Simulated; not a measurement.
**BiP: response to strain**

BiP is deformed so: xy engineering shear strain of +3 %. What stress and forces result, by LAPW, PAW and all-electron datasets made for the crystal?

Method: DFT PBE, scalar-relativistic.

1 further run of the same task is left out (set aside as unsound or not needed).

## 1. The structure to begin with

The structure is cubic, space group F-43m (No. 216). Conventional cell: a = 6.504 Å, b = 6.504 Å, c = 6.504 Å, α = 90.00°, β = 90.00°, γ = 90.00°. Bi (site symmetry -43m) is surrounded by 4 P at 2.82 Å. P (site symmetry -43m) is surrounded by 4 Bi at 2.82 Å.

As a file:

```cif
data_structure
_symmetry_space_group_name_H-M 'P 1'
_symmetry_Int_Tables_number 1
_cell_length_a 4.5989
_cell_length_b 4.5989
_cell_length_c 4.5989
_cell_angle_alpha 60.000
_cell_angle_beta 60.000
_cell_angle_gamma 60.000
_cell_volume 68.78
loop_
_atom_site_label
_atom_site_type_symbol
_atom_site_fract_x
_atom_site_fract_y
_atom_site_fract_z
_atom_site_occupancy
Bi1 Bi 0.00000 0.00000 0.00000 1
P1 P 0.25000 0.25000 0.25000 1
```

Atoms are numbered in the order of the input: Bi1, P2.

## 2. The deformed structure

Space group F-43m before, Imm2 after.

## 3. LAPW, all electrons

Contents of input.yaml:

```yaml
crystal:
  lattice:
    - [0.0487787192, 3.2519146124, 3.2519146124]
    - [3.2519146124, 0.0487787192, 3.2519146124]
    - [3.3006933316, 3.3006933316, 0.0]
  atoms:
    - { symbol: Bi, position: [0.0, 0.0, 0.0] }
    - { symbol: P, position: [0.25, 0.25, 0.25] }
kpoints:
  mp_grid: { grid: [9, 9, 9] }
scf:
  occupations: { method: fermi_dirac, width: 0.05 }
hamiltonian:
  xc: pbe
  pseudopotentials: { kind: all_electron, lapw: { basis_error: 0.001 } }
output:
  forces: true
  stress: true
  eigenvalues: true
```

Output (excerpt; [...] marks lines left out):

```text
LAPW: plane waves up to 7.151 Å⁻¹, error target 1.0e-3 eV per atom; small_component_spin mean_spin; P in spheres of 1.198 Å, 13 of its electrons in bands, Dirac shells []; Bi in spheres of 1.590 Å, 37 of its electrons in bands, Dirac shells []
[...]
Pseudopotentials: kind: all_electron
Pseudopotential: Bi, LAPW, valence charge 37, Koelling and Harmon's equation, gaussian nucleus
Pseudopotential: P, LAPW, valence charge 13, Koelling and Harmon's equation, gaussian nucleus
Functional definition: PBE
[...]
Crystal: 2 atoms, lattice volume = 68.762 Å³
Basis set: ecut = 194.85571639854953 eV, 419 PW (Γ), exchange–correlation at level 2
Bands: 30, of which v1, the nominal top of the filled ones, is band 25 counted from 1 (24 counted from 0)
Symmetry: 4 space group operations
Space group: Imm2 (ITA 44), of the structure as read, at distance tolerance 4.1e-5 Å
k-points: 125 of 729 (time reversal used)
[...]
SCF iter   1: F=—  HF=-595014.701737 eV  |F-HF|=—  |Δ(HF+E_count)|=         —  Δρ=3.14e-2  dr2=1.73e0  ethr=3.46e-3  ⟨swp⟩=2.0  Hψ=23679  notcnv=0
[...]
the basis was enlarged: its passes take 43.7 KiB over the memory plan, 1 of 1 planned eigensolver slots
[...]
SCF iter   8: F=-595014.276568 eV  HF=-595014.276568 eV  |F-HF|=4.42e-9  |Δ(HF+E_count)|=   1.68e-7  Δρ=5.37e-6  dr2=3.37e-8  ethr=8.00e-10  ⟨swp⟩=3.0  Hψ=11189  notcnv=0
[...]
SCF converged after 8 iterations
Free energy (F): -595014.276568 eV
[...]
E sigma→0 (E₀):  -595014.273662 eV
Entropy (-TS):   -0.005812 eV (-2.906 meV/atom)
Fermi energy:    8.382882 eV
[...]
--- Forces (eV/Å), atoms counted from 1 ---
  atom   1  Bi    -0.00000000    -0.00000000     0.18882574
  atom   2  P      0.00000000     0.00000000    -0.18880267
[...]
--- Stress (GPa, compression-positive) ---
        0.066344       0.015194      -0.000000
        0.015194       0.066344      -0.000000
       -0.000000      -0.000000       0.109470
  P = ⅓ Tr σ = 0.0807 GPa (0.807 kbar)
--- Band table (eV; the first three rows and the last of 125) ---
[...]
```

It took 84 s on 1 thread, shared host.

This run gives: pressure 0.08 GPa; no gap; largest force 0.189 eV/Å.

## 4. PAW with frozen cores

Edit input.yaml of step 3 so:

```diff
@@ -14,3 +14,3 @@
   xc: pbe
-  pseudopotentials: { kind: all_electron, lapw: { basis_error: 0.001 } }
+  pseudopotentials: { kind: paw }
 output:
@@ -19 +19,2 @@
   eigenvalues: true
+  efg: { contact_densities: true }
```

Output (excerpt; [...] marks lines left out):

```text
Bi: output.efg is read without spin–orbit coupling, which moves field gradients at and beside such atoms by some per cent and up to a factor of two; PAW files take it under magnetization.noncollinear and magnetization.spin_orbit
[...]
Pseudopotentials: kind: paw
Pseudopotential: Bi, paw, valence charge 15, recommended cutoff 420 eV (normal)
Pseudopotential: P, paw, valence charge 5, recommended cutoff 420 eV (normal)
[... 1 set-up line as earlier in the session ...]
[...]
Crystal: 2 atoms, lattice volume = 68.762 Å³
Basis set: ecut = 420 eV, 1359 PW (Γ), exchange–correlation on 64×64×64 points (8 copies of the dense FFT grid, shifted against one another)
Bands: 14, of which v1, the nominal top of the filled ones, is band 10 counted from 1 (9 counted from 0)
[... 2 set-up lines as earlier in the session ...]
[...]
--- Forces (eV/Å), atoms counted from 1 ---
  atom   1  Bi     0.00000000     0.00000000     0.18870701
  atom   2  P     -0.00000000    -0.00000000    -0.18874114
[...]
--- Stress (GPa, compression-positive) ---
        0.055604       0.013882      -0.000000
        0.013882       0.055604      -0.000000
       -0.000000      -0.000000       0.098849
  P = ⅓ Tr σ = 0.0700 GPa (0.700 kbar)
--- PAW observables at the nuclei: V_zz in 10²¹ V/m², potentials from the cell's mean, atoms counted from 1 ---
  atom   1  Bi V_zz =    +2.525422   η = 0.6705   by run symmetry: allowed
            electrostatic potential = -17825.447640 V   contact ρ = 17906584.082519 e/Å³
  atom   2  P  V_zz =    -0.180906   η = 0.8025   by run symmetry: allowed
            electrostatic potential = -1493.813091 V   contact ρ = 16028.855228 e/Å³
--- Band table (eV; the first three rows and the last of 125) ---
  k-point 0: bands = ["-16.8423", "-16.8421", "-16.8404", "-16.8209", "-16.8202", "-6.6812", "0.0308", "4.4638", "4.5024", "4.5503", "6.9671", "7.1309", "7.2881", "10.4830"]
[...]
```

Wall time 21 s (1 thread, shared host).

Read from it: pressure 0.07 GPa; no gap; largest force 0.189 eV/Å; Vzz Bi1 2.53 (η = 0.67), P2 -0.18 (η = 0.80) (10²¹ V/m²).

## 5. All-electron PAW on datasets made for the crystal

Edit input.yaml of step 4 so:

```diff
@@ -14,3 +14,3 @@
   xc: pbe
-  pseudopotentials: { kind: paw }
+  pseudopotentials: { kind: all_electron, datasets: crystal }
 output:
```

Output (excerpt; [...] marks lines left out):

```text
[...]
Bi: output.efg is read without spin–orbit coupling, which moves field gradients at and beside such atoms by some per cent and up to a factor of two; PAW files take it under magnetization.noncollinear and magnetization.spin_orbit
[...]
[... 1 set-up line as earlier in the session ...]
Pseudopotential: Bi, paw, valence charge 15, recommended cutoff 240 eV (normal), Koelling and Harmon's equation, gaussian nucleus
Pseudopotential: P, paw, valence charge 5, recommended cutoff 240 eV (normal), Koelling and Harmon's equation, gaussian nucleus
[... 1 set-up line as earlier in the session ...]
[...]
Crystal: 2 atoms, lattice volume = 68.762 Å³
Basis set: ecut = 240 eV, 565 PW (Γ), exchange–correlation on 48×48×48 points (8 copies of the dense FFT grid, shifted against one another)
Bands: 14, of which v1, the nominal top of the filled ones, is band 10 counted from 1 (9 counted from 0)
[... 1 set-up line as earlier in the session ...]
[...]
--- Forces (eV/Å), atoms counted from 1 ---
  atom   1  Bi     0.00000000     0.00000000     0.18895559
  atom   2  P     -0.00000000    -0.00000000    -0.18896290
[...]
--- Stress (GPa, compression-positive) ---
        0.065909       0.015434      -0.000000
        0.015434       0.065909      -0.000000
       -0.000000      -0.000000       0.109101
  P = ⅓ Tr σ = 0.0803 GPa (0.803 kbar)
--- PAW observables at the nuclei: V_zz in 10²¹ V/m², potentials from the cell's mean, atoms counted from 1 ---
  atom   1  Bi V_zz =    +2.565286   η = 0.6714   by run symmetry: allowed
            electrostatic potential = -17825.371635 V   contact ρ = 17894085.968351 e/Å³
  atom   2  P  V_zz =    -0.179658   η = 0.7975   by run symmetry: allowed
            electrostatic potential = -1493.715027 V   contact ρ = 16041.821133 e/Å³
--- Band table (eV; the first three rows and the last of 125) ---
  k-point 0: bands = ["-14.6942", "-14.6936", "-14.6917", "-14.6724", "-14.6718", "-4.5309", "2.1806", "6.6145", "6.6531", "6.7009", "9.1181", "9.2817"]
[...]
```

It took 34 s on 1 thread, shared host.

In short: pressure 0.08 GPa; no gap; largest force 0.189 eV/Å; Vzz Bi1 2.57 (η = 0.67), P2 -0.18 (η = 0.80) (10²¹ V/m²).

## 6. Side by side

Stress (GPa, compression positive):

```tsv
method	xx	yy	zz	yz	xz	xy
LAPW	0.07	0.07	0.11	0.00	0.00	0.02
PAW	0.06	0.06	0.10	0.00	0.00	0.01
crystal datasets	0.07	0.07	0.11	0.00	0.00	0.02
```

Forces (eV/Å):

```tsv
atom	LAPW x	LAPW y	LAPW z	PAW x	PAW y	PAW z	crystal datasets x	crystal datasets y	crystal datasets z
Bi1	0.000	0.000	0.189	0.000	0.000	0.189	0.000	0.000	0.189
P2	0.000	0.000	-0.189	0.000	0.000	-0.189	0.000	0.000	-0.189
```

| method | pressure (GPa) | largest force (eV/Å) | Vzz Bi1 (10²¹ V/m²) | Vzz P2 (10²¹ V/m²) | SCF cycles, all passes | time |
| --- | --- | --- | --- | --- | --- | --- |
| LAPW | 0.08 | 0.189 | – | – | 8 | 84 s |
| PAW | 0.07 | 0.189 | 2.53 | -0.18 | 7 | 21 s |
| crystal datasets | 0.08 | 0.189 | 2.57 | -0.18 | 10 | 34 s |

## 7. What came out

| quantity | value |
| --- | --- |
| pressure | LAPW 0.08, PAW 0.07, crystal datasets 0.08 GPa |
| largest shear or deviatoric stress (LAPW) | 0.03 GPa |

What this shows: The largest part of the stress beyond the pressure is 0.03 GPa in size, in the zz component; the atoms are carried along and not relaxed. No run of the undeformed cell stands beside it, so the pressure holds what the given cell had before the change. PAW: stress within 0.01 GPa of LAPW, forces within 1 meV/Å. Crystal datasets: stress within 0.01 GPa of LAPW, forces within 1 meV/Å. Spin-orbit coupling is left out, though the cell holds Bi; in elements this heavy it can shift bands and gaps by tenths of an eV.
